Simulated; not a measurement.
# DyGaH4: one candidate of a structure search, part 3 of 3

Aim: relax a trial structure of DyGaH4 and see where it ends.

DFT PBE, scalar-relativistic, plane waves, PAW; 4f electrons in the core of a trivalent norm-conserving potential. The steps go on from the part before.

### Step 7. What came out

This closing draws on all 3 parts. Changes of volume or cell count from the first structure of part 1.

| quantity | value |
| --- | --- |
| symmetry at the end (tolerance 0.05 Å) | space group P4/mmm (No. 123) |
| conventional cell | a = 3.157 Å, b = 3.157 Å, c = 6.594 Å, α = 90.00°, β = 90.00°, γ = 90.00° |
| volume | 10.95 Å³/atom |
| energy over the elements (uncorrected; H, N, O, F and Cl as molecules) | +0.32 eV/atom |
| gap on the mesh | none (metal) |

What this shows: The space group P4/mmm (No. 123) is kept, and the volume per atom shrinks by 10.7 % from the first guess. With a positive formation energy it can't be a ground state. No finished test with a distortion of lower symmetry is shown, so the end may be a saddle point. The runs treat Dy without spin-orbit coupling. The lanthanide's 4f electrons sit in the core of its potential, so it is trivalent by construction and shows no f bands or moments.

Wall-clock times with 6 atoms in the input, where recorded: PBE single point, 8.8 s; PBE cell relaxation (2 runs), 2.1 to 3.5 min each. They ran on one thread of Intel Xeon at 2.5 GHz (Skylake/Cascade Lake). Each time covers all that its run computed. The hosts were shared, so the times are rough. The program was a development build.
